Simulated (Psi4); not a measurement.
**C2F3Si (SMILES [C]#C[Si](F)(F)F) at UM06-2X/cc-pVDZ**

What is the vertical ionisation energy of C2F3Si at UM06-2X/cc-pVDZ? 

The results are computed with Psi4 1.11.

2 further runs of the same task are left out: 1 that didn't finish, 1 set aside as unsound or not needed.

**1. The system as given**

C2F3Si: 6 atoms, total charge 0, spin state doublet. As SMILES, `[C]#C[Si](F)(F)F`. Geometry: relaxed at PBE0-D4/def2-TZVP.

Bond lengths: C1–C2 1.209 Å, C2–Si3 1.796 Å, Si3–F4 1.568 Å, Si3–F5 1.568 Å, Si3–F6 1.568 Å. Angles: C1–C2–Si3 180.0°, C2–Si3–F4 110.5°, C2–Si3–F5 110.4°, C2–Si3–F6 110.5°, F4–Si3–F5 108.5°, F4–Si3–F6 108.5°, F5–Si3–F6 108.5°.

**2. Energy and gradient at UM06-2X/cc-pVDZ**

Input file c2f3si_ase.py:

```python
import numpy as np
from ase.calculators.psi4 import Psi4
from ase import Atoms

a = Atoms(['C', 'C', 'Si', 'F', 'F', 'F'], positions=[
    [-0.330200, -2.361200, 0.703200],
    [-0.165800, -1.214800, 0.356500],
    [0.078600, 0.488400, -0.158600],
    [-1.011900, 0.906200, -1.204900],
    [1.491100, 0.664500, -0.816000],
    [-0.019800, 1.452900, 1.073600],
])
calc = Psi4(atoms=a, method='m06-2x', basis='cc-pVDZ', memory='2200MB', num_threads=1, charge=0, multiplicity=2, label='calc', reference='uks')
calc.psi4.set_options({'puream': True, 'e_convergence': 1e-09, 'd_convergence': 1e-08, 'scf_type': 'pk', 'dft_radial_points': 99, 'dft_spherical_points': 590, 'maxiter': 100})
a.calc = calc

forces = a.get_forces()
print(f'energy: {a.get_potential_energy():.6f} eV')
print('forces / eV A^-1')
print(np.round(forces, 5))
```

Started as:

```sh
$ python c2f3si_ase.py
```

calc.dat:

```text
[...]
  Running in c1 symmetry.
[...]
  Nuclear repulsion =  286.699050461002571
[...]
  Multiplicity = 2
[...]
  Nalpha       = 27
  Nbeta        = 26
[...]
    Number of basis functions: 88
[...]
   @UKS iter   1:  -664.94319050503827   -7.37029e-01   7.04231e-03 DIIS/ADIIS
[...]
   @UKS iter  14:  -665.10558151600162   -1.02318e-12   2.81234e-09 DIIS
[...]
   @S^2 Observed:                7.783854937E-01
[...]
    Orbital Energies [Eh]
    ---------------------
    Alpha Occupied:
       1A    -67.185582     2A    -25.287397     3A    -25.287379
       4A    -25.287364     5A    -10.652557     6A    -10.585845
       7A     -5.704126     8A     -4.014526     9A     -4.014525
      10A     -4.012365    11A     -1.396141    12A     -1.365248
      13A     -1.365226    14A     -0.900114    15A     -0.719281
      16A     -0.633481    17A     -0.626907    18A     -0.626898
      19A     -0.571389    20A     -0.571387    21A     -0.546404
      22A     -0.546383    23A     -0.544810    24A     -0.528726
      25A     -0.477873    26A     -0.406822    27A     -0.406821
    Alpha Virtual:
[...]
  @UKS Final Energy:  -665.10558151600162
   => Energetics <=
    Nuclear Repulsion Energy =            286.6990504610025710
    One-Electron Energy =               -1490.8014305028254967
    Two-Electron Energy =                 569.1746438010360407
    DFT Exchange-Correlation Energy =     -30.1778452752147466
    Empirical Dispersion Energy =           0.0000000000000000
    VV10 Nonlocal Energy =                  0.0000000000000000
    Total Energy =                       -665.1055815160016209
[...]
 Multipole Moments:
 ------------------------------------------------------------------------------------
     Multipole            Electronic (a.u.)      Nuclear  (a.u.)        Total (a.u.)
 ------------------------------------------------------------------------------------
 L = 1.  Multiply by 2.5417464519 to convert [e a0] to [Debye]
 Dipole X            :          0.2252245           -0.3034592           -0.0782347
 Dipole Y            :          1.5693861           -2.1150673           -0.5456812
 Dipole Z            :         -0.4745468            0.6397464            0.1651996
 Magnitude           :                                                    0.5754820
[...]
  -Total Gradient:
     Atom            X                  Y                   Z
    ------   -----------------  -----------------  -----------------
       1        0.002449991517     0.017079441954    -0.005165312938
       2       -0.001383029263    -0.009650246431     0.002915845080
       3        0.004531803362     0.031385979703    -0.009441905506
       4        0.026775519637    -0.010519669003     0.025830220745
       5       -0.034783330218    -0.004653626614     0.016345133690
       6        0.002289517576    -0.023888961323    -0.030393286650
[...]
```

Standard output:

```text
energy: -18098.444726 eV
forces / eV A^-1
[[-0.12598 -0.87826  0.26561]
 [ 0.07112  0.49624 -0.14994]
 [-0.23303 -1.61393  0.48552]
 [-1.37685  0.54094 -1.32824]
 [ 1.78863  0.2393  -0.8405 ]
 [-0.11773  1.22842  1.56289]]
```

Wall time 47 s (1 thread of Intel Xeon 6975P-C (Granite Rapids), shared host); peak memory 1.3 GiB.

**3. The singlet cation at the same level**

Input file calc.py:

```python
import psi4

psi4.set_memory('2200 MB')
psi4.set_num_threads(1)
psi4.set_output_file('c2f3si.out', False)

m = psi4.geometry("""
1 1
C     -0.330200    -2.361200     0.703200
C     -0.165800    -1.214800     0.356500
Si     0.078600     0.488400    -0.158600
F     -1.011900     0.906200    -1.204900
F      1.491100     0.664500    -0.816000
F     -0.019800     1.452900     1.073600
symmetry c1
no_reorient
no_com
""")

psi4.set_options({
    'basis': 'cc-pVDZ',
    'puream': True,
    'e_convergence': 1e-09,
    'd_convergence': 1e-08,
    'scf_type': 'pk',
    'dft_radial_points': 99,
    'dft_spherical_points': 590,
})

e_tot, wfn = psi4.gradient('m06-2x', molecule=m, return_wfn=True)
psi4.oeprop(wfn, 'QUADRUPOLE', 'MAYER_INDICES', 'WIBERG_LOWDIN_INDICES', title='M06-2X')
print('gradient / Eh bohr^-1')
print(e_tot.np.round(6))
print(f'energy = {wfn.energy():.10f} Eh')
```

Started as:

```sh
$ python calc.py
```

c2f3si.out (excerpt; [...] marks lines left out):

```text
[...]
  Running in c1 symmetry.
[...]
  Nuclear repulsion =  286.699050461002571
[...]
  Multiplicity = 1
[...]
  Nalpha       = 26
  Nbeta        = 26
[...]
    Number of basis functions: 88
[...]
   @RKS iter   1:  -664.29352265967475   -8.73610e-02   8.21866e-03 DIIS/ADIIS
[...]
   @RKS iter  16:  -664.56646440481029    1.96678e-10   2.94496e-09 DIIS
[...]
  @RKS Final Energy:  -664.56646440481029
   => Energetics <=
    Nuclear Repulsion Energy =            286.6990504610025710
    One-Electron Energy =               -1478.1976300831663593
    Two-Electron Energy =                 556.9132297788314645
    DFT Exchange-Correlation Energy =     -29.9811145614780052
    Empirical Dispersion Energy =           0.0000000000000000
    VV10 Nonlocal Energy =                  0.0000000000000000
    Total Energy =                       -664.5664644048102900
[...]
  -Total Gradient:
     Atom            X                  Y                   Z
    ------   -----------------  -----------------  -----------------
       1        0.002354545802     0.016399888401    -0.004958982235
       2        0.005004763118     0.034899356912    -0.010557107451
       3       -0.009996354346    -0.069869299454     0.021182508040
       4        0.022933226446     0.008079718048     0.015016895473
       5       -0.024463017325     0.012581651425     0.007722462145
       6        0.004059346673    -0.002198014084    -0.028343006810
[...]
 Multipole Moments:
 ------------------------------------------------------------------------------------
     Multipole            Electronic (a.u.)      Nuclear  (a.u.)        Total (a.u.)
 ------------------------------------------------------------------------------------
 L = 1.  Multiply by 2.5417464519 to convert [e a0] to [Debye]
 Dipole X            :         -4.7126551            4.2688913           -0.4437638
 Dipole Y            :        -27.0056500           23.7992108           -3.2064391
 Dipole Z            :          9.2412364           -8.2919293            0.9493071
 Magnitude           :                                                    3.3733310
 L = 2.  Multiply by 1.3450342976 to convert [e a0^2] to [Debye ang]
 Quadrupole XX       :       -134.1431534          107.6141717          -26.5289817
 Quadrupole XY       :        -21.7709726           24.3892679            2.6182952
[...]
```

On the terminal:

```text
gradient / Eh bohr^-1
[[ 0.002355  0.0164   -0.004959]
 [ 0.005005  0.034899 -0.010557]
 [-0.009996 -0.069869  0.021183]
 [ 0.022933  0.00808   0.015017]
 [-0.024463  0.012582  0.007722]
 [ 0.004059 -0.002198 -0.028343]]
energy = -664.5664644048 Eh
```

Run time: 37 s. Hardware: 1 thread of Intel Xeon 6975P-C (Granite Rapids), shared host; peak memory 1.3 GiB.

**4. What came out**

At UM06-2X/cc-pVDZ:

| quantity | value |
| --- | --- |
| doublet C2F3Si: total energy | -665.10558 Eh |
| doublet C2F3Si: dipole moment | 1.46 D |
| doublet C2F3Si: HOMO energy (highest over α and β) | -10.51 eV |
| doublet C2F3Si: LUMO energy (lowest over α and β) | -5.23 eV |
| doublet C2F3Si: ⟨S²⟩ | 0.778 |
| doublet C2F3Si: largest force on an atom | 1.991 eV/Å |
| singlet cation: total energy | -664.56646 Eh |
| singlet cation: HOMO energy | -19.38 eV |
| singlet cation: LUMO energy | -15.65 eV |
| singlet cation: HOMO–LUMO gap | 3.73 eV |
| singlet cation: largest force on an atom | 3.789 eV/Å |
| vertical ionisation energy (to the singlet cation) | 14.670 eV |

In words: Removing an electron at fixed nuclei costs 14.67 eV (338 kcal/mol). The largest force (doublet C2F3Si) is 1.99 eV/Å: the shape isn't a stationary point for this species at this level. Only the singlet of the ionised species was computed; a triplet could lie lower.
